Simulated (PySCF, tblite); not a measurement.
# C6H11BO2: geometry, infrared bands and NMR shifts

What infrared bands and NMR shifts should C6H11BO2 (`C/C=C(/B(O)O)C1CC1`) show?

Computed with tblite 0.8.0 and PySCF 2.14.0, with density-fitted response routines of our own, on a single molecule in the gas phase. Atoms are numbered from 0 throughout.

## Step 1: The molecule as given

20 atoms, charge 0, multiplicity 1; geometry from: force field or distance geometry start.

Bonds of the start (Å): C0–C1 1.47, C1–C2 1.36, C2–B3 1.55, B3–O4 1.45, B3–O5 1.45, C2–C6 1.47, C6–C7 1.52, C7–C8 1.51, C8–C6 1.50, C0–H9 1.11, C0–H10 1.13, C0–H11 1.10, C1–H12 1.08, O4–H13 0.99, O5–H14 0.99, C6–H15 1.13, C7–H16 1.12, C7–H17 1.08, C8–H18 1.09, C8–H19 1.11.

## Step 2: Optimising the geometry with GFN2-xTB

What the job is given:

```
{"job": {"kind": "relax", "xc": "GFN2-xTB", "basis": "xTB"}, "charge": 0, "multiplicity": 1}
C     -1.778500     1.826900    -0.348500
C     -0.314600     1.655700    -0.299600
C      0.251100     0.449400    -0.003900
B      1.796000     0.366200     0.023500
O      2.636800     1.453400     0.497800
O      2.420900    -0.889900    -0.340400
C     -0.673000    -0.666500     0.237600
C     -0.178200    -1.974900     0.828500
C     -0.655700    -1.914200    -0.601800
H     -2.199600     1.052200    -1.023500
H     -2.017400     2.859600    -0.738200
H     -2.276500     1.726000     0.632400
H      0.316200     2.513300    -0.471200
H      2.672100     1.538800     1.481300
H      3.190200    -0.741000    -0.940200
H     -1.697200    -0.352500     0.608800
H     -0.860800    -2.382000     1.624200
H      0.889800    -2.068500     0.977900
H      0.114700    -2.052700    -1.359400
H     -1.641500    -2.388500    -0.788200
```

Command:

```bash
$ OMP_NUM_THREADS=1 python probes_run.py task.json out
```

This one command runs all jobs of the session in turn.

Standard output:

```text
step      E/eV     max force
  0    -756.83082    2.491
  1    -757.16666    1.592
  2    -757.29841    0.988
  3    -757.35531    0.863
  4    -757.44000    0.738
  5    -757.49053    0.772
  6    -757.57538    1.381
  7    -757.65281    1.179
  8    -757.76437    0.728
  9    -757.79973    0.742
 10    -757.84211    0.935
 11    -757.87622    0.457
 12    -757.90605    0.543
 13    -757.92218    0.607
 14    -757.93837    0.402
 15    -757.95531    0.268
 16    -757.96361    0.200
 17    -757.97245    0.188
 18    -757.97733    0.187
 19    -757.98123    0.177
 20    -757.98449    0.168
 21    -757.98740    0.163
 22    -757.98971    0.172
 23    -757.99160    0.116
 24    -757.99369    0.107
 25    -757.99533    0.091
 26    -757.99751    0.096
 27    -757.99925    0.099
 28    -758.00116    0.105
 29    -758.00316    0.109
 30    -758.00491    0.092
 31    -758.00592    0.059
 32    -758.00646    0.052
 33    -758.00697    0.059
 34    -758.00768    0.072
 35    -758.00858    0.092
 36    -758.00945    0.082
 37    -758.01014    0.049
 38    -758.01075    0.059
 39    -758.01143    0.068
 40    -758.01218    0.066
 41    -758.01282    0.058
 42    -758.01329    0.051
 43    -758.01374    0.061
 44    -758.01428    0.068
 45    -758.01488    0.060
 46    -758.01537    0.047
 47    -758.01570    0.042
 48    -758.01594    0.034
 49    -758.01614    0.031
 50    -758.01637    0.035
 51    -758.01665    0.042
 52    -758.01705    0.053
 53    -758.01760    0.061
 54    -758.01825    0.057
 55    -758.01886    0.046
 56    -758.01933    0.051
 57    -758.01975    0.052
 58    -758.02020    0.046
 59    -758.02065    0.046
 60    -758.02108    0.055
 61    -758.02153    0.064
 62    -758.02205    0.054
 63    -758.02261    0.046
 64    -758.02308    0.052
 65    -758.02346    0.055
 66    -758.02385    0.059
 67    -758.02439    0.062
 68    -758.02505    0.065
 69    -758.02568    0.071
 70    -758.02619    0.063
 71    -758.02658    0.041
 72    -758.02685    0.032
 73    -758.02706    0.030
 74    -758.02727    0.040
 75    -758.02753    0.055
 76    -758.02790    0.058
 77    -758.02850    0.053
 78    -758.02899    0.049
 79    -758.02934    0.042
 80    -758.02963    0.041
 81    -758.02988    0.037
 82    -758.03011    0.033
 83    -758.03031    0.032
 84    -758.03051    0.035
 85    -758.03067    0.029
 86    -758.03078    0.023
 87    -758.03085    0.019
 88    -758.03091    0.018
 89    -758.03097    0.019
 90    -758.03103    0.017
 91    -758.03108    0.018
 92    -758.03113    0.017
 93    -758.03117    0.012
 94    -758.03119    0.008
```

Relaxation path: (not every step is listed)

```
step  energy from step 0 (eV)  largest force (eV/Å)
   0                   0.0000                2.4914
   1                  -0.3358                1.5921
   2                  -0.4676                0.9881
   3                  -0.5245                0.8633
   4                  -0.6092                0.7378
   5                  -0.6597                0.7716
   6                  -0.7446                1.3813
   7                  -0.8220                1.1792
   8                  -0.9335                0.7282
  16                  -1.1328                0.1998
  24                  -1.1629                0.1068
  32                  -1.1756                0.0519
  40                  -1.1814                0.0663
  48                  -1.1851                0.0338
  56                  -1.1885                0.0512
  64                  -1.1923                0.0522
  72                  -1.1960                0.0319
  80                  -1.1988                0.0410
  88                  -1.2001                0.0183
  89                  -1.2002                0.0185
  90                  -1.2002                0.0169
  91                  -1.2003                0.0185
  92                  -1.2003                0.0170
  93                  -1.2003                0.0122
  94                  -1.2004                0.0083
```

Close pairs (by a distance rule), those that changed most:

```
  bond  before (Å)  after (Å)  change (Å)
 B3–O5       1.449      1.351      -0.098
 B3–O4       1.454      1.365      -0.088
C6–H15       1.134      1.083      -0.051
C7–H16       1.125      1.080      -0.045
C0–H10       1.129      1.087      -0.042
 C2–B3       1.547      1.587      +0.040
O4–H13       0.988      0.955      -0.032
C8–H19       1.110      1.080      -0.030
```

The next job starts from the end point, and lists it.

## Step 3: Infrared spectrum with GFN2-xTB

What the job is given:

```
{"job": {"kind": "ir", "xc": "GFN2-xTB", "basis": "xTB"}, "charge": 0, "multiplicity": 1}
C     -1.765822     2.021628    -0.218045
C     -0.317294     1.635290    -0.199906
C      0.182050     0.402940    -0.039090
B      1.758141     0.217525    -0.076576
O      2.600829     1.152161     0.453422
O      2.330589    -0.860033    -0.656414
C     -0.713531    -0.758915     0.167639
C     -0.228852    -1.981415     0.901840
C     -0.468387    -2.051092    -0.568823
H     -2.344451     1.354501    -0.854112
H     -1.883525     3.036692    -0.588394
H     -2.186260     1.976006     0.787732
H      0.372658     2.457698    -0.349483
H      2.182244     1.906882     0.863372
H      3.288290    -0.841630    -0.623964
H     -1.752018    -0.500733     0.331861
H     -0.921508    -2.477876     1.565485
H      0.794024    -1.989030     1.243479
H      0.394683    -2.093773    -1.211595
H     -1.327006    -2.596147    -0.931464
```

Standard output:

```text
mode    cm-1     km/mol
  1      37.0      1.80
  2      55.1      0.10
  3      79.4      0.33
  4     147.0      0.30
  5     156.7      1.45
  6     201.0      0.41
  7     252.1      0.22
  8     300.4      2.18
  9     341.9      9.66
 10     401.5      5.71
 11     509.2      9.22
 12     532.6      4.37
 13     557.7     62.11
 14     621.0     34.91
 15     642.9    263.47
 16     658.8     12.15
 17     799.4      6.02
 18     803.3      1.40
 19     871.9      0.32
 20     922.6      3.94
 21     957.1     79.96
 22     961.0     71.10
 23     964.0    132.51
 24    1012.7     20.62
 25    1024.5      6.43
 26    1046.6     17.88
 27    1066.9      2.01
 28    1069.1      6.65
 29    1095.0     12.86
 30    1102.2      5.62
 31    1159.3      1.46
 32    1165.3    137.32
 33    1239.4    310.55
 34    1266.7     58.01
 35    1294.2    192.93
 36    1330.6     70.84
 37    1380.3      9.58
 38    1404.9     13.07
 39    1428.0      0.58
 40    1479.4      2.81
 41    1487.3      2.97
 42    1496.5      3.91
 43    1662.1     35.68
 44    2984.2     29.26
 45    3017.5      5.09
 46    3029.4     55.30
 47    3044.3     52.83
 48    3048.3     30.57
 49    3078.2     29.73
 50    3084.7     42.95
 51    3109.0     32.59
 52    3135.7     21.42
 53    3605.2     13.80
 54    3651.2     12.29
```

Which atoms move in the most intense modes:

```
cm⁻¹  km/mol                                 atoms
 643   263.5            B3 34 %, H14 32 %, C2 12 %
 957    80.0  H13 27 %, C6 21 %, H14 13 %, C8 12 %
 961    71.1                     H14 36 %, C6 16 %
 964   132.5           H13 37 %, O5 15 %, H14 12 %
1165   137.3   B3 17 %, C6 13 %, C2 13 %, H15 11 %
1239   310.6                      B3 49 %, O4 10 %
1294   192.9                     B3 43 %, H12 17 %
1331    70.8            H12 37 %, C2 14 %, B3 10 %
```

## Step 4: NMR shieldings: PBE0/pcSseg-1

The job, as its differences from that of step 3:

```diff
@@ -1,2 +1,2 @@
-{"job": {"kind": "ir", "xc": "GFN2-xTB", "basis": "xTB"}, "charge": 0, "multiplicity": 1}
+{"job": {"kind": "nmr", "xc": "PBE0", "basis": "pcSseg-1"}, "charge": 0, "multiplicity": 1}
 C     -1.765822     2.021628    -0.218045
```

Method: GIAO PBE0/pcSseg-1 NMR shielding, non-relativistic, gas phase.

Standard output:

```text
coarse grid: 16600 points
cycle   1  E = -409.8760953185  dE =  1.354e+00  |g| = 8.972e-01  |ddm| = 3.960e+00
cycle   2  E = -409.7691838388  dE =  1.069e-01  |g| = 1.199e+00  |ddm| = 1.555e+00
cycle   3  E = -410.0305840471  dE = -2.614e-01  |g| = 9.875e-02  |ddm| = 9.554e-01
cycle   4  E = -410.0324676338  dE = -1.884e-03  |g| = 4.205e-02  |ddm| = 1.167e-01
cycle   5  E = -410.0328658982  dE = -3.983e-04  |g| = 1.565e-02  |ddm| = 4.602e-02
cycle   6  E = -410.0329222099  dE = -5.631e-05  |g| = 4.644e-03  |ddm| = 1.693e-02
cycle   7  E = -410.0329273246  dE = -5.115e-06  |g| = 7.530e-04  |ddm| = 5.020e-03
final grid: 159968 points
cycle   8  E = -410.1049002855  dE = -6.520e-05  |g| = 1.022e-02  |ddm| = 4.268e-02
cycle   9  E = -410.1048868715  dE =  1.341e-05  |g| = 1.315e-02  |ddm| = 1.974e-02
cycle  10  E = -410.1049249140  dE = -3.804e-05  |g| = 1.186e-03  |ddm| = 1.108e-02
cycle  11  E = -410.1049251761  dE = -2.621e-07  |g| = 2.672e-04  |ddm| = 9.996e-04
cycle  12  E = -410.1049251876  dE = -1.155e-08  |g| = 1.324e-04  |ddm| = 2.941e-04
cycle  13  E = -410.1049251916  dE = -3.944e-09  |g| = 3.583e-05  |ddm| = 1.344e-04
cycle  14  E = -410.1049251919  dE = -2.859e-10  |g| = 8.885e-06  |ddm| = 4.109e-05
converged SCF energy = -410.1049251919

GIAO shielding tensors (ppm)
atom      isotropic    diamagn.    paramagn.     s11        s22        s33       span
  0 C      170.979     248.747     -77.768    155.860    172.237    184.840     28.980
  1 C       49.336     257.595    -208.259    -69.362     63.716    153.653    223.015
  2 C       33.974     259.506    -225.533    -77.281     24.428    154.774    232.055
  3 B       74.463     195.982    -121.519     63.307     64.954     95.127     31.820
  4 O      210.364     388.476    -178.112    102.918    253.187    274.986    172.069
  5 O      223.901     387.769    -163.869    130.143    260.192    281.367    151.224
  6 C      171.449     247.600     -76.151    133.330    166.266    214.750     81.420
  7 C      176.923     253.975     -77.053    149.069    174.136    207.564     58.494
  8 C      178.675     253.776     -75.101    151.869    176.539    207.617     55.748
  9 H       29.517      31.069      -1.552     24.541     29.911     34.100      9.559
 10 H       29.952      28.372       1.580     25.640     28.028     36.188     10.549
 11 H       29.732      30.204      -0.472     25.280     28.251     35.663     10.383
 12 H       25.671      35.049      -9.379     22.442     24.383     30.187      7.746
 13 H       27.479      34.122      -6.643     20.864     25.706     35.865     15.001
 14 H       27.921      29.848      -1.926     21.595     23.720     38.449     16.853
 15 H       30.172      34.571      -4.400     22.245     29.883     38.388     16.143
 16 H       30.956      31.124      -0.168     25.006     26.811     41.051     16.046
 17 H       31.114      32.268      -1.154     24.460     30.065     38.817     14.356
 18 H       30.220      31.960      -1.740     22.775     29.078     38.806     16.031
 19 H       31.019      31.202      -0.183     25.139     26.761     41.157     16.019
```

It took 69 s on 1 thread of Arm Neoverse N1, shared host; peak memory 1 GiB.

The references, computed at this level on geometries of the same kind, shield at (ppm): ¹H TMS 31.72, ¹³C TMS 186.9, ¹⁷O H2O 336.1, ¹¹B BF3·OEt2 100.1. Their shielding less the atom's gives the shift. The references are single molecules in the gas phase, so shifts against H2O, NH3, PH3, H3PO4 or CFCl3 are not on the usual liquid scales and can be off by tens of ppm. Atoms listed in one row are averaged.

```
       atoms                               environment  σ (ppm)  δ (ppm)  δ scaled to CDCl3
          C2           fully substituted alkene carbon     34.0    153.0              147.4
          C1                                 alkene CH     49.3    137.6              132.4
          C0                     allylic methyl carbon    171.0     15.9               13.6
          C6                three-membered-ring carbon    171.4     15.5               13.2
      C7, C8                three-membered-ring carbon    177.8      9.1                7.0
         H12                  hydrogen on an alkene CH    25.67     6.05               5.81
    H13, H14         hydrogen on an oxygen bonded to B    27.70     4.02                  –
H9, H10, H11      hydrogen on an allylic methyl carbon    29.73     1.98               1.98
         H15  hydrogen on a three-membered-ring carbon    30.17     1.55               1.56
    H17, H18  hydrogen on a three-membered-ring carbon    30.67     1.05               1.10
    H16, H19  hydrogen on a three-membered-ring carbon    30.99     0.73               0.79
          B3                    boron bonded to C, 2 O     74.5     25.6                  –
      O4, O5                     oxygen bonded to B, H    217.1    118.9                  –
```

The scaled column applies a straight-line fit of computed shieldings to shifts measured in CDCl3 (root-mean-square error 0.16 ppm for H, 1.9 ppm for C).

The run also stored atomic charges by several schemes (e):

```
 atoms  Mulliken    IAO  Hirshfeld  ESP fit
    C0     -0.21  -0.43      -0.12    -0.46
    C1     -0.25  -0.14      -0.05     0.12
    C2     -0.27  -0.15      -0.08    -0.58
    B3      0.62   0.48       0.24     0.75
O4, O5     -0.42  -0.55      -0.25    -0.68
    C6     -0.29  -0.13      -0.04     0.21
C7, C8     -0.18  -0.29      -0.09    -0.31
```

Mayer bond orders: C0–C1 1.07, C1–C2 1.90, C2–B3 0.87, B3–O4 1.22, B3–O5 1.21, C2–C6 1.04, C6–C7 0.94, C7–C8 0.98, C8–C6 0.93.

Ring of atoms C6, C7, C8: NICS(0) -43.1, NICS(1) -7.8, NICS(1)zz -24.9 ppm (means of both faces).

In rings of three or four atoms NICS is ruled by the nearby σ bonds, so it says little on aromaticity.

## Step 5: Summary of results

| quantity | value |
| --- | --- |
| strongest single infrared mode (GFN2-xTB) | 1239 cm⁻¹, 311 km/mol |
| zero-point energy (GFN2-xTB) | 102.6 kcal/mol |
| ¹³C shifts against TMS (PBE0/pcSseg-1, means over atoms taken as alike) | 153.0, 137.6, 15.9, 15.5, 9.1 ppm |
| ¹H shifts against TMS (PBE0/pcSseg-1, means over atoms taken as alike) | 6.05, 4.02, 1.98, 1.55, 1.05, 0.73 ppm |
| ¹¹B shifts against BF3·OEt2 (PBE0/pcSseg-1) | 25.6 ppm |
| ¹⁷O shifts against H2O (PBE0/pcSseg-1, means over atoms taken as alike) | 118.9 ppm |

Over 94 steps the energy fell by 1.200 eV; of the close pairs, B3–O5 changed most, 1.449 to 1.351 Å. No mode is imaginary among the 54: a minimum at this level. The strongest single mode, at 1239 cm⁻¹, is spread over many atoms; the largest shares are those of B3, O4. Unscaled tight-binding wavenumbers are off by several per cent, some by more. Its intensities can rank the bands wrongly. The most deshielded hydrogen is H12 (hydrogen on an alkene CH), at 6.05 ppm: attached to an sp2 carbon and in the plane of the double bond.
